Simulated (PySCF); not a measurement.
# C2H9GeOP: core binding energies at several levels of theory, part 2 of 3

PySCF 2.14.0. Atoms count from 0. Earlier steps stand in the parts before.

### Step 6. X-ray photoelectron lines: PBE, X2C

The job: settings as JSON, then the geometry in Å.

```
{"job": {"kind": "xps", "xc": "PBE"}, "charge": 0, "multiplicity": 1}
C     -2.306535     0.890520     0.065530
C     -1.266127    -0.204428     0.117155
O     -0.013696     0.341358    -0.213840
Ge     1.456078    -0.666528    -0.166592
P      3.120618     0.793966    -0.831358
H     -3.306133     0.496060     0.303531
H     -2.060811     1.685307     0.785358
H     -2.335773     1.339107    -0.938670
H     -1.540064    -1.017692    -0.586027
H     -1.247246    -0.657294     1.130000
H      1.702143    -1.144241     1.283069
H      1.244903    -1.887881    -1.092416
H      2.828148     0.628307    -2.219835
H      4.107295    -0.242674    -0.836147
```

With the program's defaults for keys left out, this is: delta-SCF UKS PBE, pcX-2 on the ionised atom, pcseg-1 elsewhere, spin-free X2C.

Output:

```text
ground state, core basis on atom 0 (C), 163 functions
  cycle   1  E = -2592.19868592  |g| = 7.73e-01
  cycle   2  E = -2591.27308821  |g| = 2.17e+00
  cycle   3  E = -2592.31711666  |g| = 2.29e-01
  cycle   4  E = -2592.32676361  |g| = 1.32e-01
  cycle   5  E = -2592.33056280  |g| = 2.19e-02
  cycle   6  E = -2592.33071146  |g| = 6.65e-03
  cycle   7  E = -2592.33072221  |g| = 1.69e-03
  cycle   8  E = -2592.33072010  |g| = 3.70e-04
  E(ground) = -2592.33516920 Eh
hole in C 1s of atom 0
  cycle   1  E = -2581.13439395  |g| = 1.52e+00
  cycle   2  E = -2578.10653407  |g| = 2.46e+00
  cycle   3  E = -2581.47443531  |g| = 5.42e-01
  cycle   4  E = -2581.62697157  |g| = 3.14e-01
  cycle   5  E = -2581.67276499  |g| = 1.70e-01
  cycle   6  E = -2581.68270965  |g| = 6.60e-02
  cycle   7  E = -2581.68485002  |g| = 1.27e-02
  cycle   8  E = -2581.68494676  |g| = 3.62e-03
  cycle   9  E = -2581.68495413  |g| = 9.81e-04
  cycle  10  E = -2581.68495604  |g| = 3.19e-04
  E(ion) = -2581.68927287 Eh   <S^2> = 0.7603   hole on atom = 1.000   binding energy = 289.690 eV
ground state, core basis on atom 1 (C), 163 functions
  cycle   1  E = -2592.33247616  |g| = 7.32e-02
  cycle   2  E = -2592.33237979  |g| = 2.75e-02
  cycle   3  E = -2592.33232374  |g| = 3.16e-02
  cycle   4  E = -2592.33255024  |g| = 1.62e-03
  cycle   5  E = -2592.33254906  |g| = 8.09e-04
  cycle   6  E = -2592.33255392  |g| = 1.77e-04
  E(ground) = -2592.33697241 Eh
hole in C 1s of atom 1
  cycle   1  E = -2581.07976199  |g| = 1.52e+00
  cycle   2  E = -2577.60347281  |g| = 2.79e+00
  cycle   3  E = -2581.10662010  |g| = 1.03e+00
  cycle   4  E = -2581.50329029  |g| = 5.96e-01
  cycle   5  E = -2581.62000060  |g| = 1.81e-01
  cycle   6  E = -2581.63310659  |g| = 6.56e-02
  cycle   7  E = -2581.63632651  |g| = 1.17e-02
  cycle   8  E = -2581.63641565  |g| = 3.97e-03
  cycle   9  E = -2581.63642750  |g| = 9.26e-04
  cycle  10  E = -2581.63642816  |g| = 2.85e-04
  E(ion) = -2581.64070417 Eh   <S^2> = 0.7621   hole on atom = 1.000   binding energy = 291.060 eV
ground state, core basis on atom 2 (O), 163 functions
  cycle   1  E = -2592.36159269  |g| = 1.18e-01
  cycle   2  E = -2592.35995507  |g| = 1.06e-01
  cycle   3  E = -2592.36034182  |g| = 9.52e-02
  cycle   4  E = -2592.36193912  |g| = 9.15e-03
  cycle   5  E = -2592.36195609  |g| = 1.49e-03
  cycle   6  E = -2592.36196114  |g| = 1.80e-04
  E(ground) = -2592.36553127 Eh
hole in O 1s of atom 2
  cycle   1  E = -2571.80684523  |g| = 2.26e+00
  cycle   2  E = -2569.96541959  |g| = 2.82e+00
  cycle   3  E = -2572.38057822  |g| = 6.99e-01
  cycle   4  E = -2572.55102014  |g| = 4.00e-01
  cycle   5  E = -2572.64627699  |g| = 1.12e-01
  cycle   6  E = -2572.65172021  |g| = 1.99e-02
  cycle   7  E = -2572.65197473  |g| = 9.65e-03
  cycle   8  E = -2572.65203085  |g| = 1.57e-03
  cycle   9  E = -2572.65202953  |g| = 4.10e-04
  E(ion) = -2572.65537760 Eh   <S^2> = 0.7572   hole on atom = 1.000   binding energy = 536.341 eV
ground state, core basis on atom 4 (P), 174 functions
  cycle   1  E = -2592.42507927  |g| = 3.15e-01
  cycle   2  E = -2592.42234038  |g| = 1.39e-01
  cycle   3  E = -2592.41471820  |g| = 2.39e-01
  cycle   4  E = -2592.42584323  |g| = 1.47e-02
  cycle   5  E = -2592.42587895  |g| = 3.43e-03
  cycle   6  E = -2592.42588302  |g| = 6.34e-04
  cycle   7  E = -2592.42588220  |g| = 2.56e-04
  E(ground) = -2592.43036442 Eh
hole in P 1s of atom 4
  cycle   1  E = -2512.39541266  |g| = 4.79e+00
  cycle   2  E = -2507.17931762  |g| = 3.30e+00
  cycle   3  E = -2485.82411030  |g| = 4.54e+00
  cycle   4  E = -2512.82187534  |g| = 1.09e+00
  cycle   5  E = -2513.23024301  |g| = 8.49e-01
  cycle   6  E = -2513.52636136  |g| = 2.24e-01
  cycle   7  E = -2513.53745329  |g| = 1.64e-01
  cycle   8  E = -2513.55109870  |g| = 1.70e-02
  cycle   9  E = -2513.55127985  |g| = 3.93e-03
  cycle  10  E = -2513.55128362  |g| = 2.37e-03
  cycle  11  E = -2513.55128751  |g| = 3.34e-04
  E(ion) = -2513.55586103 Eh   <S^2> = 0.7514   hole on atom = 1.000   binding energy = 2146.285 eV
hole in P 2p of atom 4
  cycle   1  E = -2587.04402047  |g| = 1.37e+00
  cycle   2  E = -2581.93121211  |g| = 2.51e+00
  cycle   3  E = -2586.55420643  |g| = 1.24e+00
  cycle   4  E = -2587.37849873  |g| = 2.43e-01
  cycle   5  E = -2587.40272307  |g| = 2.49e-01
  cycle   6  E = -2587.42906398  |g| = 7.29e-02
  cycle   7  E = -2587.43116512  |g| = 1.97e-02
  cycle   8  E = -2587.43141593  |g| = 2.98e-03
  cycle   9  E = -2587.43141894  |g| = 1.11e-03
  cycle  10  E = -2587.43141966  |g| = 3.34e-04
  E(ion) = -2587.43593105 Eh   <S^2> = 0.7517   hole on atom = 1.002   binding energy = 135.905 eV
  2p3/2 = 135.678 eV   2p1/2 = 136.570 eV
```

Run time: 24 s. Hardware: 1 thread of Arm Neoverse V1, shared host; peak memory 0.61 GiB.

Binding energies by hole, beside the orbital energy of the ground state; the difference holds orbital relaxation and, for a density functional, its self-interaction error:

```
     hole  stands for                   environment  ΔSCF (eV; 2p as the shell's mean)  −ε (eV)   ⟨S²⟩
C1s on C0          C0                 methyl carbon                             289.69    268.8  0.760
C1s on C1          C1           sp3 CH2 bonded to O                             291.06    270.3  0.762
O1s on O2          O2        oxygen bonded to C, Ge                             536.34    510.3  0.757
P1s on P4          P4  phosphorus bonded to Ge, 2 H                            2146.28   2081.6  0.751
P2p on P4          P4  phosphorus bonded to Ge, 2 H                             135.98    123.0  0.752
```

With the spin-orbit splitting: P4 2p3/2 135.68, 2p1/2 136.57 eV. The table gives each 2p level as the mean over the whole 2p shell (two parts 2p3/2, one part 2p1/2), which differs a little from the single hole in the log.

### Step 7. Core-electron binding energies: HF, X2C

The job, as its differences from that of step 6:

```diff
@@ -1,2 +1,2 @@
-{"job": {"kind": "xps", "xc": "PBE"}, "charge": 0, "multiplicity": 1}
+{"job": {"kind": "xps", "xc": "HF"}, "charge": 0, "multiplicity": 1}
 C     -2.306535     0.890520     0.065530
```

With the program's defaults for keys left out, this is: delta-SCF UKS HF, pcX-2 on the ionised atom, pcseg-1 elsewhere, spin-free X2C.

Output:

```text
ground state, core basis on atom 0 (C), 163 functions
  cycle   1  E = -2589.58016962  |g| = 5.74e-01
  cycle   2  E = -2589.64873572  |g| = 3.52e-01
  cycle   3  E = -2589.67296480  |g| = 7.13e-02
  cycle   4  E = -2589.67463127  |g| = 1.52e-02
  cycle   5  E = -2589.67473590  |g| = 3.79e-03
  cycle   6  E = -2589.67474503  |g| = 1.20e-03
  cycle   7  E = -2589.67474614  |g| = 2.89e-04
  E(ground) = -2589.67474614 Eh
hole in C 1s of atom 0
  cycle   1  E = -2578.45692748  |g| = 1.49e+00
  cycle   2  E = -2578.82656580  |g| = 7.31e-01
  cycle   3  E = -2578.99944442  |g| = 9.87e-02
  cycle   4  E = -2579.00352325  |g| = 2.30e-02
  cycle   5  E = -2579.00404597  |g| = 1.59e-02
  cycle   6  E = -2579.00442365  |g| = 8.60e-03
  cycle   7  E = -2579.00460345  |g| = 2.61e-03
  cycle   8  E = -2579.00461806  |g| = 8.22e-04
  cycle   9  E = -2579.00461920  |g| = 2.65e-04
  E(ion) = -2579.00461920 Eh   <S^2> = 0.7851   hole on atom = 1.000   binding energy = 290.349 eV
ground state, core basis on atom 1 (C), 163 functions
  cycle   1  E = -2589.67776331  |g| = 2.76e-02
  cycle   2  E = -2589.67785022  |g| = 4.80e-03
  cycle   3  E = -2589.67785555  |g| = 1.84e-03
  cycle   4  E = -2589.67785644  |g| = 3.47e-04
  E(ground) = -2589.67785644 Eh
hole in C 1s of atom 1
  cycle   1  E = -2578.39531017  |g| = 1.49e+00
  cycle   2  E = -2578.73063970  |g| = 8.12e-01
  cycle   3  E = -2578.94219621  |g| = 1.29e-01
  cycle   4  E = -2578.94888851  |g| = 3.86e-02
  cycle   5  E = -2578.94976771  |g| = 1.94e-02
  cycle   6  E = -2578.95034484  |g| = 1.19e-02
  cycle   7  E = -2578.95074177  |g| = 4.85e-03
  cycle   8  E = -2578.95080989  |g| = 1.56e-03
  cycle   9  E = -2578.95081530  |g| = 6.97e-04
  cycle  10  E = -2578.95081630  |g| = 3.20e-04
  E(ion) = -2578.95081630 Eh   <S^2> = 0.7971   hole on atom = 1.000   binding energy = 291.898 eV
ground state, core basis on atom 2 (O), 163 functions
  cycle   1  E = -2589.70969355  |g| = 3.97e-02
  cycle   2  E = -2589.70984702  |g| = 1.14e-02
  cycle   3  E = -2589.70986620  |g| = 6.09e-03
  cycle   4  E = -2589.70987244  |g| = 7.06e-04
  cycle   5  E = -2589.70987266  |g| = 3.06e-04
  E(ground) = -2589.70987266 Eh
hole in O 1s of atom 2
  cycle   1  E = -2569.15616618  |g| = 2.21e+00
  cycle   2  E = -2569.66348459  |g| = 1.22e+00
  cycle   3  E = -2569.99134759  |g| = 1.09e-01
  cycle   4  E = -2569.99494316  |g| = 2.18e-02
  cycle   5  E = -2569.99534107  |g| = 1.15e-02
  cycle   6  E = -2569.99548583  |g| = 4.35e-03
  cycle   7  E = -2569.99551197  |g| = 1.16e-03
  cycle   8  E = -2569.99551371  |g| = 3.65e-04
  E(ion) = -2569.99551371 Eh   <S^2> = 0.7704   hole on atom = 1.000   binding energy = 536.455 eV
ground state, core basis on atom 4 (P), 174 functions
  cycle   1  E = -2589.76954333  |g| = 9.37e-02
  cycle   2  E = -2589.76986553  |g| = 3.22e-02
  cycle   3  E = -2589.77001418  |g| = 1.42e-02
  cycle   4  E = -2589.77005201  |g| = 9.01e-04
  cycle   5  E = -2589.77005251  |g| = 3.22e-04
  E(ground) = -2589.77005251 Eh
hole in P 1s of atom 4
  cycle   1  E = -2509.60220561  |g| = 4.68e+00
  cycle   2  E = -2510.59516225  |g| = 1.08e+00
  cycle   3  E = -2510.72055856  |g| = 1.06e-01
  cycle   4  E = -2510.72383019  |g| = 1.87e-02
  cycle   5  E = -2510.72401443  |g| = 5.18e-03
  cycle   6  E = -2510.72405369  |g| = 3.07e-03
  cycle   7  E = -2510.72406778  |g| = 1.83e-03
  cycle   8  E = -2510.72407712  |g| = 9.33e-04
  cycle   9  E = -2510.72408003  |g| = 4.31e-04
  E(ion) = -2510.72408003 Eh   <S^2> = 0.7552   hole on atom = 1.000   binding energy = 2150.950 eV
hole in P 2p of atom 4
  cycle   1  E = -2584.38767581  |g| = 1.34e+00
  cycle   2  E = -2584.71951719  |g| = 4.76e-01
  cycle   3  E = -2584.76439314  |g| = 2.79e-02
  cycle   4  E = -2584.76499209  |g| = 1.09e-02
  cycle   5  E = -2584.76512259  |g| = 5.44e-03
  cycle   6  E = -2584.76517444  |g| = 3.11e-03
  cycle   7  E = -2584.76519146  |g| = 1.71e-03
  cycle   8  E = -2584.76519945  |g| = 8.95e-04
  cycle   9  E = -2584.76520202  |g| = 3.87e-04
  E(ion) = -2584.76520202 Eh   <S^2> = 0.7610   hole on atom = 1.002   binding energy = 136.189 eV
  2p3/2 = 135.917 eV   2p1/2 = 136.769 eV
```

Wall time 37 s (1 thread of Arm Neoverse V1, shared host); peak memory 0.75 GiB.

Binding energies by hole, beside the orbital energy of the ground state; the difference holds orbital relaxation and, for a density functional, its self-interaction error:

```
     hole  stands for                   environment  ΔSCF (eV; 2p as the shell's mean)  −ε (eV)   ⟨S²⟩
C1s on C0          C0                 methyl carbon                             290.35    305.3  0.785
C1s on C1          C1           sp3 CH2 bonded to O                             291.90    307.0  0.797
O1s on O2          O2        oxygen bonded to C, Ge                             536.46    559.3  0.770
P1s on P4          P4  phosphorus bonded to Ge, 2 H                            2150.95   2181.5  0.755
P2p on P4          P4  phosphorus bonded to Ge, 2 H                             136.20    146.5  0.761
```

With the spin-orbit splitting: P4 2p3/2 135.92, 2p1/2 136.77 eV. The table gives each 2p level as the mean over the whole 2p shell (two parts 2p3/2, one part 2p1/2), which differs a little from the single hole in the log.

### Step 8. Core holes by ΔSCF: SCAN, X2C

The job, as its differences from that of step 7:

```diff
@@ -1,2 +1,2 @@
-{"job": {"kind": "xps", "xc": "HF"}, "charge": 0, "multiplicity": 1}
+{"job": {"kind": "xps", "basis": "pcX-1"}, "charge": 0, "multiplicity": 1}
 C     -2.306535     0.890520     0.065530
```

With the program's defaults for keys left out, this is: delta-SCF UKS SCAN, pcX-1 on the ionised atom, pcseg-1 elsewhere, spin-free X2C.

Output:

```text
ground state, core basis on atom 0 (C), 142 functions
  cycle   1  E = -2592.77468359  |g| = 6.95e-01
  cycle   2  E = -2592.31352338  |g| = 1.61e+00
  cycle   3  E = -2592.87441520  |g| = 1.72e-01
  cycle   4  E = -2592.88042440  |g| = 7.53e-02
  cycle   5  E = -2592.88175820  |g| = 1.39e-02
  cycle   6  E = -2592.88182127  |g| = 4.28e-03
  cycle   7  E = -2592.88182655  |g| = 1.08e-03
  cycle   8  E = -2592.88182733  |g| = 2.12e-04
  E(ground) = -2593.04321766 Eh
hole in C 1s of atom 0
  cycle   1  E = -2581.65200113  |g| = 1.50e+00
  cycle   2  E = -2580.45434968  |g| = 1.92e+00
  cycle   3  E = -2582.10212657  |g| = 4.30e-01
  cycle   4  E = -2582.18035688  |g| = 2.12e-01
  cycle   5  E = -2582.20055850  |g| = 1.10e-01
  cycle   6  E = -2582.20502920  |g| = 3.64e-02
  cycle   7  E = -2582.20570105  |g| = 8.41e-03
  cycle   8  E = -2582.20575301  |g| = 3.67e-03
  cycle   9  E = -2582.20576316  |g| = 1.56e-03
  cycle  10  E = -2582.20576415  |g| = 6.56e-04
  cycle  11  E = -2582.20576427  |g| = 2.43e-04
  E(ion) = -2582.36641963 Eh   <S^2> = 0.7668   hole on atom = 1.000   binding energy = 290.530 eV
ground state, core basis on atom 1 (C), 142 functions
  cycle   1  E = -2592.88162139  |g| = 4.55e-02
  cycle   2  E = -2592.88133060  |g| = 5.54e-02
  cycle   3  E = -2592.88208233  |g| = 2.65e-03
  cycle   4  E = -2592.88208457  |g| = 1.85e-03
  cycle   5  E = -2592.88208493  |g| = 5.71e-04
  cycle   6  E = -2592.88208508  |g| = 2.17e-04
  E(ground) = -2593.04292532 Eh
hole in C 1s of atom 1
  cycle   1  E = -2581.59328203  |g| = 1.50e+00
  cycle   2  E = -2578.63607375  |g| = 2.52e+00
  cycle   3  E = -2581.66949585  |g| = 9.83e-01
  cycle   4  E = -2582.05843663  |g| = 4.93e-01
  cycle   5  E = -2582.14042674  |g| = 1.58e-01
  cycle   6  E = -2582.14965634  |g| = 5.59e-02
  cycle   7  E = -2582.15195671  |g| = 1.01e-02
  cycle   8  E = -2582.15203089  |g| = 4.42e-03
  cycle   9  E = -2582.15204531  |g| = 1.76e-03
  cycle  10  E = -2582.15204851  |g| = 8.30e-04
  cycle  11  E = -2582.15204983  |g| = 2.77e-04
  E(ion) = -2582.31263007 Eh   <S^2> = 0.7721   hole on atom = 1.000   binding energy = 291.986 eV
ground state, core basis on atom 2 (O), 142 functions
  cycle   1  E = -2592.88542614  |g| = 3.76e-02
  cycle   2  E = -2592.88514495  |g| = 4.63e-02
  cycle   3  E = -2592.88567426  |g| = 1.09e-02
  cycle   4  E = -2592.88568414  |g| = 7.84e-03
  cycle   5  E = -2592.88569391  |g| = 5.32e-04
  cycle   6  E = -2592.88569763  |g| = 1.61e-04
  E(ground) = -2593.04411913 Eh
hole in O 1s of atom 2
  cycle   1  E = -2572.29931472  |g| = 2.23e+00
  cycle   2  E = -2571.61551296  |g| = 2.30e+00
  cycle   3  E = -2573.04996456  |g| = 4.73e-01
  cycle   4  E = -2573.11672638  |g| = 1.67e-01
  cycle   5  E = -2573.13312483  |g| = 5.41e-02
  cycle   6  E = -2573.13493777  |g| = 1.13e-02
  cycle   7  E = -2573.13501528  |g| = 4.92e-03
  cycle   8  E = -2573.13502974  |g| = 1.25e-03
  cycle   9  E = -2573.13503051  |g| = 4.00e-04
  E(ion) = -2573.29546608 Eh   <S^2> = 0.7628   hole on atom = 1.000   binding energy = 537.388 eV
ground state, core basis on atom 4 (P), 154 functions
  cycle   1  E = -2592.99609666  |g| = 2.14e-01
  cycle   2  E = -2592.99564968  |g| = 5.79e-02
  cycle   3  E = -2592.99451865  |g| = 9.39e-02
  cycle   4  E = -2592.99653149  |g| = 1.36e-02
  cycle   5  E = -2592.99658452  |g| = 3.22e-03
  cycle   6  E = -2592.99658624  |g| = 4.02e-04
  E(ground) = -2593.12722032 Eh
hole in P 1s of atom 4
  cycle   1  E = -2512.83287933  |g| = 4.71e+00
  cycle   2  E = -2511.10728274  |g| = 2.55e+00
  cycle   3  E = -2503.49829386  |g| = 2.98e+00
  cycle   4  E = -2513.92464628  |g| = 3.36e-01
  cycle   5  E = -2513.94556828  |g| = 2.75e-01
  cycle   6  E = -2513.98236657  |g| = 4.09e-02
  cycle   7  E = -2513.98287022  |g| = 2.37e-02
  cycle   8  E = -2513.98309323  |g| = 7.82e-03
  cycle   9  E = -2513.98312229  |g| = 2.07e-03
  cycle  10  E = -2513.98312432  |g| = 7.66e-04
  cycle  11  E = -2513.98312403  |g| = 2.00e-04
  E(ion) = -2514.11550478 Eh   <S^2> = 0.7520   hole on atom = 1.000   binding energy = 2150.018 eV
hole in P 2p of atom 4
  cycle   1  E = -2587.56836000  |g| = 1.38e+00
  cycle   2  E = -2585.83355203  |g| = 1.65e+00
  cycle   3  E = -2587.43731107  |g| = 9.38e-01
  cycle   4  E = -2587.91869041  |g| = 2.09e-01
  cycle   5  E = -2587.94640067  |g| = 1.64e-01
  cycle   6  E = -2587.95730917  |g| = 4.36e-02
  cycle   7  E = -2587.95811271  |g| = 1.25e-02
  cycle   8  E = -2587.95821180  |g| = 2.44e-03
  cycle   9  E = -2587.95821897  |g| = 9.53e-04
  cycle  10  E = -2587.95821606  |g| = 4.34e-04
  E(ion) = -2588.10009699 Eh   <S^2> = 0.7534   hole on atom = 1.002   binding energy = 136.795 eV
  2p3/2 = 136.570 eV   2p1/2 = 137.458 eV
```

Wall time 32 s (1 thread of Arm Neoverse V1, shared host); peak memory 0.54 GiB.

Binding energies by hole, beside the orbital energy of the ground state; the difference holds orbital relaxation and, for a density functional, its self-interaction error:

```
     hole  stands for                   environment  ΔSCF (eV; 2p as the shell's mean)  −ε (eV)   ⟨S²⟩
C1s on C0          C0                 methyl carbon                             290.53    273.2  0.767
C1s on C1          C1           sp3 CH2 bonded to O                             291.99    274.8  0.772
O1s on O2          O2        oxygen bonded to C, Ge                             537.39    516.1  0.763
P1s on P4          P4  phosphorus bonded to Ge, 2 H                            2150.02   2092.9  0.752
P2p on P4          P4  phosphorus bonded to Ge, 2 H                             136.87    125.9  0.753
```

With the spin-orbit splitting: P4 2p3/2 136.57, 2p1/2 137.46 eV. The table gives each 2p level as the mean over the whole 2p shell (two parts 2p3/2, one part 2p1/2), which differs a little from the single hole in the log.

[end of part 2 of 3]
